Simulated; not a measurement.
# Iron, dhcp under BLYP: structure, energy and stiffness

The plan for iron in the dhcp structure: relax it, solve it on a dense k-mesh, then scale the cell to 7 volumes from 88 to 112 % of the relaxed one and try a fit of the equation of state. The start is ferromagnetic. The k-meshes are 14×14×4 for the relaxation; 19×19×5 for the dense run; 16×16×4 for the volumes.

Computed with an electronic-structure code (DFT BLYP, plane waves (420 eV) with PAW, scalar-relativistic; the PAW data stem from PBE, with regenerated cores, unless a step says otherwise).

### 1 The starting structure

It takes space group P6_3/mmc (No. 194, hexagonal). The conventional cell has a = 2.554 Å, b = 2.554 Å, c = 8.341 Å, α = 90.00°, β = 90.00°, γ = 120.00°. Around Fe (site symmetry -3m) lie 12 Fe at 2.55 Å. Fe (site symmetry -6m2) is surrounded by 12 Fe at 2.55 Å.

Structure file:

```
Fe
1.0
     2.55376    0.00000    0.00000
    -1.27688    2.21162    0.00000
     0.00000    0.00000    8.34057
Fe
4
Direct
  0.00000 0.00000 0.00000
  0.00000 0.00000 0.50000
  0.33333 0.66667 0.25000
  0.66667 0.33333 0.75000
```

The atoms start with moments of +2.5 ×4 μB.

### 2 Geometry optimisation

File input.yaml:

```yaml
crystal:
  lattice:
    - [2.5537576109, 0.0, 0.0]
    - [-1.2768788055, 2.2116189662, 0.0]
    - [0.0, 0.0, 8.3405723573]
  atoms:
    - { symbol: Fe, position: [0.0, 0.0, 0.0], spin: 2.5 }
    - { symbol: Fe, position: [0.0, 0.0, 0.5], spin: 2.5 }
    - { symbol: Fe, position: [0.3333333333, 0.6666666667, 0.25], spin: 2.5 }
    - { symbol: Fe, position: [0.6666666667, 0.3333333333, 0.75], spin: 2.5 }
hamiltonian:
  xc: blyp
  pseudopotentials:
    kind: paw
    paw:
      Fe: "pseudopotentials/Fe.paw"
basis:
  ecutwfc: 420
  fft_grid_basis: typed
kpoints:
  mp_grid: { grid: [14, 14, 4], shift: [0, 0, 0] }
magnetization:
  spin_polarized: true
scf:
  occupations: { method: fermi_dirac, width: 0.05 }
relax:
  max_steps: 60
  f_tol: 0.01
  cell: {}
output:
  write_density: true
  write_potential: true
  elf: true
  volumetric_format: npy
```

On the command line:

```
dft run input.yaml --threads 2 --pin off --max-ram 5120MiB --backend cpu --events-out ev --progress --plain --runs-dir out
```

The log of the run:

```text
Warning: RAYON_NUM_THREADS=2 ignored (pool sized by the plan → 2); use --threads N
Engine: dft, x86_64-unknown-linux-gnu
Pseudopotentials: kind: paw
Pseudopotential: Fe, paw, valence charge 16, recommended cutoff 420 eV (normal), <dir>
Functional definition: BLYP
  parameter beta = 0.0042
  parameter a = 0.04918
  parameter b = 0.132
  parameter c = 0.2533
  parameter d = 0.349
  exchange = b88_x(beta = beta)
  correlation = lyp_c(a = a, b = b, c = c, d = d)
Crystal: 4 atoms, lattice volume = 47.107 Å³
Basis set: ecut = 420 eV, 945 PW (Γ), exchange–correlation on 36×36×120 points (8 copies of the dense FFT grid, shifted against one another)
Bands: 45, of which v1, the nominal top of the filled ones, is band 32 counted from 1 (31 counted from 0)
Symmetry: 24 space group operations
Space group: P63/mmc (ITA 194), of the structure as read, at distance tolerance 3.6e-5 Å
Magnetic group: BNS 194.263 (UNI 1493), of the structure as read, at distance tolerance 3.6e-5 Å
k-points: 72 of 784
Non-local potential: Fe, projectors of the file, l = 0: 3, l = 1: 2, l = 2: 3, l = 3: 1
PAW form: soft (Blöchl's): semilocal exchange-correlation on the pseudo side does not see the compensation charge
PAW frozen core: Fe, regenerated for the run's functional, and the local potential with it (the file was generated under x = pbe(κ = 0.804, μ = 0.2195149727645171), c = pbe(β = 0.06672455060314922))
PAW one-centre angular grid: Fe, 590 points (default); XC on 64 Gauss nodes
Initial density: superposition of atomic densities (chi_scale 0.1, normalization cell)
Starting moments: Σ|m| = 10 μB on 4 of 4 sites
Initial wavefunctions: pseudopotential atomic-orbital guess
Functional: x = b88, c = lyp
SCF iter   1: F=—  HF=-17950.517712 eV  |F-HF|=—  |Δ(HF+E_count)|=         —  Δρ=6.47e-2 (↑3.98e-2 ↓6.47e-2)  dr2=3.06e0  dr2_m=1.68e-1  M=9.029 μB ∫|m|=9.181 μB  β_m=0.30  ethr=3.10e-3  ⟨swp⟩=5.5  Hψ=21096  notcnv=0  defer=56
Mixer restart at iter 1: flushing history
preconditioner: auto → Kerker (q_TF=auto, 2.871 Å⁻¹)  [metal: Δε(μ)=0.001 eV  Ē_g=7.808 eV  σ=0.050 eV  W_gap=0.00  n_scr=12 (ndim 8)  ℏωp=30.6 eV  f_vac=0.000  D(μ)=9.62/eV (n_scr^D=190)]
spin=Collinear: Kerker preconditioning applied to the charge; magnetization (m = ρ↑ − ρ↓) channel mixes plain (no charge-response kernel on spin).
SCF iter   2: F=—  HF=-17949.681263 eV  |F-HF|=—  |Δ(HF+E_count)|=   8.36e-1  Δρ=3.60e-2 (↑1.17e-2 ↓3.60e-2)  dr2=2.49e-1  dr2_m=2.30e-1  M=9.363 μB ∫|m|=9.526 μB  β_m=0.38  ethr=3.10e-3  ⟨swp⟩=2.3  Hψ=9977  notcnv=0  defer=495
SCF iter   3: F=—  HF=-17950.828812 eV  |F-HF|=—  |Δ(HF+E_count)|=         —  Δρ=4.23e-2 (↑4.23e-2 ↓3.25e-2)  dr2=4.60e-2  dr2_m=5.93e-1  M=10.136 μB ∫|m|=10.354 μB  β_m=0.38  ethr=3.89e-4  ⟨swp⟩=2.0  Hψ=7895  notcnv=0  defer=496
Mixer restart at iter 3: flushing history
SCF iter   4: F=—  HF=-17951.382612 eV  |F-HF|=—  |Δ(HF+E_count)|=   5.54e-1  Δρ=2.75e-2 (↑2.75e-2 ↓1.95e-2)  dr2=3.56e-2  dr2_m=2.33e-1  M=10.099 μB ∫|m|=10.348 μB  β_m=0.68  ethr=7.18e-5  ⟨swp⟩=2.5  Hψ=11918  notcnv=0  defer=496
SCF iter   5: F=—  HF=-17951.946692 eV  |F-HF|=—  |Δ(HF+E_count)|=   5.64e-1  Δρ=6.48e-3 (↑6.48e-3 ↓3.59e-3)  dr2=3.98e-2  dr2_m=1.24e-3  M=10.048 μB ∫|m|=10.366 μB  β_m=0.84  ethr=5.56e-5  ⟨swp⟩=2.8  Hψ=12762  notcnv=0  defer=498
SCF iter   6: F=—  HF=-17951.955273 eV  |F-HF|=—  |Δ(HF+E_count)|=   8.58e-3  Δρ=4.68e-3 (↑4.68e-3 ↓2.00e-3)  dr2=6.88e-3  dr2_m=1.18e-3  M=10.015 μB ∫|m|=10.338 μB  β_m=0.74  ethr=5.56e-5  ⟨swp⟩=2.5  Hψ=11792  notcnv=0  defer=502
SCF iter   7: F=—  HF=-17951.951806 eV  |F-HF|=—  |Δ(HF+E_count)|=   3.47e-3  Δρ=2.32e-3 (↑2.32e-3 ↓9.87e-4)  dr2=1.88e-3  dr2_m=2.77e-4  M=10.020 μB ∫|m|=10.345 μB  β_m=0.87  ethr=1.08e-5  ⟨swp⟩=2.0  Hψ=10157  notcnv=0  defer=501
SCF iter   8: F=—  HF=-17951.951276 eV  |F-HF|=—  |Δ(HF+E_count)|=   5.30e-4  Δρ=4.72e-4 (↑4.72e-4 ↓3.12e-4)  dr2=1.94e-4  dr2_m=7.27e-6  M=10.024 μB ∫|m|=10.350 μB  β_m=0.74  ethr=2.94e-6  ⟨swp⟩=2.3  Hψ=10952  notcnv=0  defer=501
SCF iter   9: F=—  HF=-17951.951234 eV  |F-HF|=—  |Δ(HF+E_count)|=   4.17e-5  Δρ=1.75e-4 (↑1.58e-4 ↓1.75e-4)  dr2=4.28e-5  dr2_m=2.00e-7  M=10.025 μB ∫|m|=10.350 μB  β_m=0.69  ethr=3.03e-7  ⟨swp⟩=2.3  Hψ=9915  notcnv=0  defer=501
SCF iter  10: F=—  HF=-17951.951239 eV  |F-HF|=—  |Δ(HF+E_count)|=   4.89e-6  Δρ=9.63e-5 (↑5.37e-5 ↓9.63e-5)  dr2=9.82e-6  dr2_m=3.09e-7  M=10.024 μB ∫|m|=10.350 μB  β_m=0.84  ethr=6.69e-8  ⟨swp⟩=1.5  Hψ=7641  notcnv=0  defer=497
SCF iter  11: F=—  HF=-17951.951240 eV  |F-HF|=—  |Δ(HF+E_count)|=   8.88e-7  Δρ=2.07e-5 (↑2.07e-5 ↓1.31e-5)  dr2=4.52e-7  dr2_m=1.35e-8  M=10.024 μB ∫|m|=10.350 μB  β_m=0.85  ethr=1.53e-8  ⟨swp⟩=2.0  Hψ=7956  notcnv=0  defer=497
SCF iter  12: F=—  HF=-17951.951240 eV  |F-HF|=—  |Δ(HF+E_count)|=   2.93e-8  Δρ=1.71e-5 (↑4.13e-6 ↓1.71e-5)  dr2=1.57e-7  dr2_m=2.42e-8  M=10.024 μB ∫|m|=10.350 μB  β_m=0.92  ethr=7.06e-10  ⟨swp⟩=2.2  Hψ=8792  notcnv=0  defer=497
SCF iter  13: F=—  HF=-17951.951240 eV  |F-HF|=—  |Δ(HF+E_count)|=   5.01e-8  Δρ=7.57e-6 (↑7.57e-6 ↓6.76e-6)  dr2=5.68e-8  dr2_m=2.40e-9  M=10.024 μB ∫|m|=10.350 μB  β_m=0.96  ethr=2.45e-10  ⟨swp⟩=2.0  Hψ=8074  notcnv=0  defer=497
SCF iter  14: F=-17951.951240 eV  HF=-17951.951240 eV  |F-HF|=8.71e-9  |Δ(HF+E_count)|=   3.63e-9  Δρ=3.51e-6 (↑3.51e-6 ↓2.21e-6)  dr2=9.33e-9  dr2_m=1.91e-10  M=10.024 μB ∫|m|=10.350 μB  ethr=8.88e-11  ⟨swp⟩=5.1  Hψ=34930  notcnv=0
SCF 1 converged in 14 iterations: F = -17951.951240 eV  dr2 = 9.33e-9
relax step   1: F+E_penalty+E_count = -17951.95123979 eV  Δ(F+E_penalty+E_count) = +0.000e0 eV  max|allowed force component| = 1.850e-17 eV/Å  Δτ_max = 0.0000 Å  P = +10.549 GPa  Ω = 47.107 Å³  (14 SCF iters, dr2 threshold 1.00e-7 eV, accepted)
[... from here on, the SCF cycles and remarks between the steps are left out ...]
relax step   2: F+E_penalty+E_count = -17952.03402718 eV  Δ(F+E_penalty+E_count) = -8.279e-2 eV  max|allowed force component| = 1.850e-17 eV/Å  Δτ_max = 0.0000 Å  P = +3.416 GPa  Ω = 48.865 Å³  energy of the carried Pulay correction = -1.450e-3 eV  (10 SCF iters, dr2 threshold 4.00e-7 eV, accepted)
relax step   3: F+E_penalty+E_count = -17952.06331797 eV  Δ(F+E_penalty+E_count) = -2.929e-2 eV  max|allowed force component| = 2.776e-17 eV/Å  Δτ_max = 0.0000 Å  P = -0.465 GPa  Ω = 49.981 Å³  energy of the carried Pulay correction = -2.350e-3 eV  (10 SCF iters, dr2 threshold 4.00e-7 eV, accepted)
relax step   4: F+E_penalty+E_count = -17952.07436051 eV  Δ(F+E_penalty+E_count) = -1.104e-2 eV  max|allowed force component| = 1.156e-17 eV/Å  Δτ_max = 0.0000 Å  P = -1.742 GPa  Ω = 50.410 Å³  energy of the carried Pulay correction = -2.698e-3 eV  (9 SCF iters, dr2 threshold 4.00e-7 eV, accepted)
relax step   5: F+E_penalty+E_count = -17952.07712927 eV  Δ(F+E_penalty+E_count) = -2.769e-3 eV  max|allowed force component| = 1.850e-17 eV/Å  Δτ_max = 0.0000 Å  P = -0.775 GPa  Ω = 50.111 Å³  energy of the carried Pulay correction = -2.463e-3 eV  (8 SCF iters, dr2 threshold 4.00e-7 eV, accepted)
relax step   6: F+E_penalty+E_count = -17952.07789054 eV  Δ(F+E_penalty+E_count) = -7.613e-4 eV  max|allowed force component| = 2.313e-17 eV/Å  Δτ_max = 0.0000 Å  P = -0.012 GPa  Ω = 49.882 Å³  energy of the carried Pulay correction = -2.283e-3 eV  (9 SCF iters, dr2 threshold 4.00e-7 eV, accepted)
relax step   7: F+E_penalty+E_count = -17952.08436735 eV  Δ(F+E_penalty+E_count) = -6.477e-3 eV  max|allowed force component| = 3.123e-17 eV/Å  Δτ_max = 0.0000 Å  P = +0.290 GPa  Ω = 49.882 Å³  stress off target by 6.34e-1 GPa  SCF on the basis re-selected at this cell (its energy is not comparable with the rows above)  (12 SCF iters)
relax step   8: F+E_penalty+E_count = -17952.08455489 eV  Δ(F+E_penalty+E_count) = -1.875e-4 eV  max|allowed force component| = 2.544e-17 eV/Å  Δτ_max = 0.0000 Å  P = +0.027 GPa  Ω = 49.976 Å³  energy of the carried Pulay correction = -6.366e-5 eV  (7 SCF iters, dr2 threshold 4.00e-7 eV, accepted)
relax step   9: F+E_penalty+E_count = -17952.08455806 eV  Δ(F+E_penalty+E_count) = -3.172e-6 eV  max|allowed force component| = 3.701e-17 eV/Å  Δτ_max = 0.0000 Å  P = +0.006 GPa  Ω = 49.986 Å³  energy of the carried Pulay correction = -6.949e-5 eV  (6 SCF iters, dr2 threshold 2.71e-8 eV, accepted)
relax step  10: F+E_penalty+E_count = -17952.08463549 eV  Δ(F+E_penalty+E_count) = -7.742e-5 eV  max|allowed force component| = 2.660e-17 eV/Å  Δτ_max = 0.0000 Å  P = +0.006 GPa  Ω = 49.986 Å³  stress off target by 1.34e-2 GPa  SCF on the basis re-selected at this cell (its energy is not comparable with the rows above)  (7 SCF iters)
basis re-selected at this cell: Δ(F+E_penalty+E_count) = -7.742e-5 eV, ΔP = -0.001 GPa vs the last step (what re-selecting the basis moved, of the pressure what is left beyond the Pulay correction that the steps carried, after the strain that the cell walked since its last selection, with what the two solves' SCF thresholds leave and, on support functions, any second-order correction that the steps lacked; it is no measure of the basis error at this ecutwfc). This SCF's stress stands 1.34e-2 GPa from its target on what of the cell is left free (relax.cell.stress_tol is 5.00e-2 GPa) and its largest allowed force component is 2.66e-17 eV/Å (relax.f_tol is 1.00e-2 eV/Å): within both
SCF converged after 7 iterations
Magnetization: 10.1559 μB (37.0780 up, 26.9220 down)
Absolute magnetization: 10.5341 μB (∫|ρ↑−ρ↓|, with the PAW one-centre terms)
Spin contamination: 0.1661 ħ² per cell (⟨S²⟩ above its minimum at these occupations)
Per-site moments (μB) at R_I (Å): [(2.566287711525835, 1.0522727487668604), (2.566287711525836, 1.0522727487668604), (2.5767282366732625, 1.0522727487668604), (2.576728236673263, 1.0522727487668604)]
Free energy (F): -17952.084635 eV
Harris-Foulkes:  -17952.084635 eV  (|F-HF|=7.28e-12)
Internal energy: -17952.048430 eV  (E = F + TS)
E sigma→0 (E₀):  -17952.066533 eV
Entropy (-TS):   -0.036206 eV (-9.051 meV/atom)
Fermi energy:    17.129288 eV
--- Per-component energies (eV) ---
  E_band       = -927.856828
  E_kinetic    = 1396.448386
  E_local      = -8757.588924  (includes V_loc(G=0)·N_el)
  E_nonlocal   = 877.231666
  E_hartree    = 3674.284227
  E_xc         = -460.958482
  E_vxc        = -591.985449  (∫ρ·V_xc dr)
  E_paw        = -5510.696178  (= ΣΔE_a)
  E_vpaw       = -1200.534420  (= ΣTr[D̂ρ^β])
  E_aug_tail   = 0.003624  (compensation charges beyond the density's cutoff)
  E_ewald      = -9170.812546
  E_core_change = 0.039797  (= ΣΔE_core)
  E_smearing   = -0.036206  (= −TS)
  E_closure    = -0.000000  (closes the sum)
  Σ components = -17952.084635   (vs F -17952.084635, Δ=0.00e0)
--- Forces (eV/Å), atoms counted from 1 ---
  atom   1  Fe     0.00000000     0.00000000    -0.00000000
  atom   2  Fe    -0.00000000     0.00000000     0.00000000
  atom   3  Fe    -0.00000000     0.00000000    -0.00000000
  atom   4  Fe     0.00000000    -0.00000000     0.00000000
  max |Σ_I F_I| component: 4.63e-18 eV/Å
--- Stress (GPa, compression-positive) ---
        0.001763       0.000000       0.000000
       -0.000000       0.001763       0.000000
        0.000000       0.000000       0.013414
  P = ⅓ Tr σ = 0.0056 GPa (0.056 kbar)
--- Band table (eV; the first three rows and the last of 144) ---
  k-point 0 ↑: bands = ["-70.8620", "-70.8478", "-70.8382", "-70.8239", "-37.0967", "-36.9935", "-36.9535", "-36.8488", "-36.8327", "-36.8327", "-36.8215", "-36.8215", "-36.8147", "-36.8147", "-36.8034", "-36.8034", "9.0579", "10.9140", "10.9297", "12.4398", "14.3947", "14.4469", "14.5914", "14.7917", "14.7917", "14.8440", "14.8440", "14.9848", "14.9848", "15.0438", "15.0438", "15.6627", "15.6627", "15.9738", "15.9738", "16.1175", "16.1175", "16.4564", "16.4564", "16.6035", "22.0659", "29.2989", "29.3115", "37.8156", "38.0725"]
[... 3 lines left out ...]
--- Relaxed structure (8 steps of the walk, 8 accepted, 2 SCFs on fresh bases) ---
  F+E_penalty+E_count = -17952.08463549 eV   max|allowed force component| = 2.660e-17 eV/Å   (the final SCF, on the basis selected at the relaxed cell)
  cell:  # Å, volume = 49.9859 Å³
    - [2.5509642394348133, 2.883598313012288e-11, 0.0]
    - [-1.2754821197423791, 2.2091998354817792, 0.0]
    - [0.0, 0.0, 8.869687508258842]
  atoms:
    - { symbol: Fe, position: [-2.220349886894413e-35, -2.948100659409676e-35, -2.8863875611329987e-36] }
    - { symbol: Fe, position: [-3.9403647199561636e-35, 3.03881144901127e-35, 0.5] }
    - { symbol: Fe, position: [0.3333333333333333, 0.6666666666666667, 0.25] }
    - { symbol: Fe, position: [0.6666666666666669, 0.3333333333333333, 0.7500000000000001] }
```

Wall time 49 s (2 threads of Intel Xeon 6975P-C (Granite Rapids), shared host); peak memory 0.58 GiB.

Relaxation path:

| step | energy change (meV/atom) | largest force (eV/Å) | pressure (GPa) | volume (Å³/atom) |
| --- | --- | --- | --- | --- |
| 1 | 0.00 | 0.0000 | 10.55 | 11.777 |
| 2 | -20.70 | 0.0000 | 3.42 | 12.216 |
| 3 | -28.02 | 0.0000 | -0.47 | 12.495 |
| 4 | -30.78 | 0.0000 | -1.74 | 12.603 |
| 5 | -31.47 | 0.0000 | -0.78 | 12.528 |
| 6 | -31.66 | 0.0000 | -0.01 | 12.470 |
| 7 | -33.28 | 0.0000 | 0.29 | 12.470 |
| 8 | -33.33 | 0.0000 | 0.03 | 12.494 |
| 9 | -33.33 | 0.0000 | 0.01 | 12.496 |
| 10 | -33.35 | 0.0000 | 0.01 | 12.496 |

Steps that repeat a cell are solved on a basis chosen anew, so their changes of energy are no gain of the relaxation.

The cell of the run, before and after:

|  | before | after | change |
| --- | --- | --- | --- |
| a (Å) | 2.554 | 2.551 | -0.1 % |
| b (Å) | 2.554 | 2.551 | -0.1 % |
| c (Å) | 8.341 | 8.870 | +6.3 % |
| volume (Å³/atom) | 11.777 | 12.496 | +6.1 % |
| shortest distance (Å) | 2.554 | 2.551 | -0.1 % |
| space group (spins left aside) | P6_3/mmc | P6_3/mmc | same |

### 3 Single point on a dense mesh

File input.yaml:

```yaml
crystal:
  lattice:
    - [2.5509642394, 0.0, 0.0]
    - [-1.2754821197, 2.2091998355, 0.0]
    - [0.0, 0.0, 8.8696875083]
  atoms:
    - { symbol: Fe, position: [1.0, 1.0, 1.0], spin: 2.566 }
    - { symbol: Fe, position: [1.0, 0.0, 0.5], spin: 2.566 }
    - { symbol: Fe, position: [0.3333333333, 0.6666666667, 0.25], spin: 2.577 }
    - { symbol: Fe, position: [0.6666666667, 0.3333333333, 0.75], spin: 2.577 }
hamiltonian:
  xc: blyp
  pseudopotentials:
    kind: paw
    paw:
      Fe: "pseudopotentials/Fe.paw"
basis:
  ecutwfc: 420
  fft_grid_basis: typed
kpoints:
  mp_grid: { grid: [19, 19, 5], shift: [0, 0, 0] }
magnetization:
  spin_polarized: true
scf:
  occupations: { method: fermi_dirac, width: 0.05 }
```

On the command line:

```
dft run input.yaml --threads 2 --pin off --max-ram 5120MiB --backend cpu --events-out ev --progress --plain --runs-dir out
```

The log of the run (excerpt; [...] marks lines left out):

```text
Warning: RAYON_NUM_THREADS=2 ignored (pool sized by the plan → 2); use --threads N
[...]
[... 3 set-up lines as earlier in the session ...]
[...]
Crystal: 4 atoms, lattice volume = 49.986 Å³
Basis set: ecut = 420 eV, 1019 PW (Γ), exchange–correlation on 36×36×120 points (8 copies of the dense FFT grid, shifted against one another)
Bands: 45, of which v1, the nominal top of the filled ones, is band 32 counted from 1 (31 counted from 0)
[... 1 set-up line as earlier in the session ...]
Space group: P63/mmc (ITA 194), of the structure as read, at distance tolerance 3.7e-5 Å
Magnetic group: BNS 194.263 (UNI 1493), of the structure as read, at distance tolerance 3.7e-5 Å
k-points: 120 of 1805
[...]
Starting moments: Σ|m| = 10.286 μB on 4 of 4 sites
[...]
SCF iter   1: F=—  HF=-17950.730610 eV  |F-HF|=—  |Δ(HF+E_count)|=         —  Δρ=6.18e-2 (↑6.18e-2 ↓4.40e-2)  dr2=2.77e0  dr2_m=3.34e-1  M=8.461 μB ∫|m|=8.617 μB  β_m=0.30  ethr=3.10e-3  ⟨swp⟩=5.8  Hψ=35196  notcnv=0  defer=49
[...]
SCF iter  13: F=-17952.082799 eV  HF=-17952.082799 eV  |F-HF|=1.92e-9  |Δ(HF+E_count)|=   2.73e-9  Δρ=1.45e-6 (↑1.45e-6 ↓1.32e-6)  dr2=2.55e-9  dr2_m=8.83e-11  M=10.237 μB ∫|m|=10.600 μB  ethr=8.23e-12  ⟨swp⟩=1.2  Hψ=30926  notcnv=0
[...]
SCF converged after 13 iterations
Magnetization: 10.2372 μB (37.1186 up, 26.8814 down)
Absolute magnetization: 10.6000 μB (∫|ρ↑−ρ↓|, with the PAW one-centre terms)
Spin contamination: 0.1640 ħ² per cell (⟨S²⟩ above its minimum at these occupations)
Per-site moments (μB) at R_I (Å): [(2.5850650093487246, 1.0522727487605859), (2.5850650093487264, 1.0522727487605859), (2.5930790049291277, 1.0522727487605859), (2.593079004929128, 1.0522727487605859)]
Free energy (F): -17952.082799 eV
[...]
E sigma→0 (E₀):  -17952.064366 eV
Entropy (-TS):   -0.036867 eV (-9.217 meV/atom)
Fermi energy:    17.126602 eV
[...]
```

Wall time 11 s (2 threads of Intel Xeon 6975P-C (Granite Rapids), shared host); peak memory 0.73 GiB.

### 4 At 88 % of the relaxed volume

File input.yaml:

```yaml
crystal:
  lattice:
    - [2.4445481423, 0.0, 0.0]
    - [-1.2222740712, 2.117040792, 0.0]
    - [0.0, 0.0, 8.4996793706]
  atoms:
    - { symbol: Fe, position: [1.0, 1.0, 1.0], spin: 2.585 }
    - { symbol: Fe, position: [1.0, 0.0, 0.5], spin: 2.585 }
    - { symbol: Fe, position: [0.3333333333, 0.6666666667, 0.25], spin: 2.593 }
    - { symbol: Fe, position: [0.6666666667, 0.3333333333, 0.75], spin: 2.593 }
hamiltonian:
  xc: blyp
  pseudopotentials:
    kind: paw
    paw:
      Fe: "pseudopotentials/Fe.paw"
basis:
  ecutwfc: 420
  fft_grid_basis: typed
kpoints:
  mp_grid: { grid: [16, 16, 4], shift: [0, 0, 0] }
magnetization:
  spin_polarized: true
scf:
  occupations: { method: fermi_dirac, width: 0.05 }
  lower_state_search: "off"
output:
  stress: true
```

On the command line:

```
dft run input.yaml --threads 2 --pin off --max-ram 5120MiB --backend cpu --events-out ev --progress --plain --runs-dir out
```

The log of the run (excerpt; [...] marks lines left out):

```text
Warning: RAYON_NUM_THREADS=2 ignored (pool sized by the plan → 2); use --threads N
[...]
[... 3 set-up lines as earlier in the session ...]
[...]
Crystal: 4 atoms, lattice volume = 43.988 Å³
Basis set: ecut = 420 eV, 827 PW (Γ), exchange–correlation on 36×36×120 points (8 copies of the dense FFT grid, shifted against one another)
Bands: 45, of which v1, the nominal top of the filled ones, is band 32 counted from 1 (31 counted from 0)
[... 1 set-up line as earlier in the session ...]
Space group: P63/mmc (ITA 194), of the structure as read, at distance tolerance 3.5e-5 Å
Magnetic group: BNS 194.263 (UNI 1493), of the structure as read, at distance tolerance 3.5e-5 Å
k-points: 90 of 1024
[...]
Starting moments: Σ|m| = 10.356 μB on 4 of 4 sites
[...]
SCF iter   1: F=—  HF=-17951.331392 eV  |F-HF|=—  |Δ(HF+E_count)|=         —  Δρ=4.86e-2 (↑4.86e-2 ↓3.04e-2)  dr2=5.05e-1  dr2_m=4.39e-1  M=8.559 μB ∫|m|=8.613 μB  β_m=0.30  ethr=7.83e-4  ⟨swp⟩=1.3  Hψ=36334  notcnv=0
[...]
WARN: the starting moments were not kept: 2 of 4 ended reversed and 2 kept their direction, counting a site from 0.1 of the cell's largest site moment. The largest reversed, site 1 (counted from 0, in the order of the report's site_moments_mub), started with +2.585 μB and closes at -1.1e0 [...]
SCF converged after 65 iterations
Magnetization: 0.7123 μB (32.3562 up, 31.6438 down)
Absolute magnetization: 5.2526 μB (∫|ρ↑−ρ↓|, with the PAW one-centre terms)
Spin contamination: 1.6866 ħ² per cell (⟨S²⟩ above its minimum at these occupations)
Per-site moments (μB) at R_I (Å): [(-1.0962756665585323, 1.0083761086973553), (-1.0962756665585343, 1.0083761086973553), (1.4544730364032687, 1.0083761086973553), (1.4544730364032687, 1.0083761086973553)]
Free energy (F): -17951.990538 eV
[...]
E sigma→0 (E₀):  -17951.962883 eV
Entropy (-TS):   -0.055310 eV (-13.827 meV/atom)
Fermi energy:    19.823534 eV
[...]
--- Stress (GPa, compression-positive) ---
        7.126536      -0.000000       0.000000
       -0.000000       7.126536       0.000000
        0.000000       0.000000      -6.866257
  P = ⅓ Tr σ = 2.4623 GPa (24.623 kbar)
--- Band table (eV; the first three rows and the last of 180) ---
[...]
```

Run time: 80 s. Hardware: 2 threads of Intel Xeon 6975P-C (Granite Rapids), shared host; peak memory 1.3 GiB.

(Continued in part 2 of 2.)
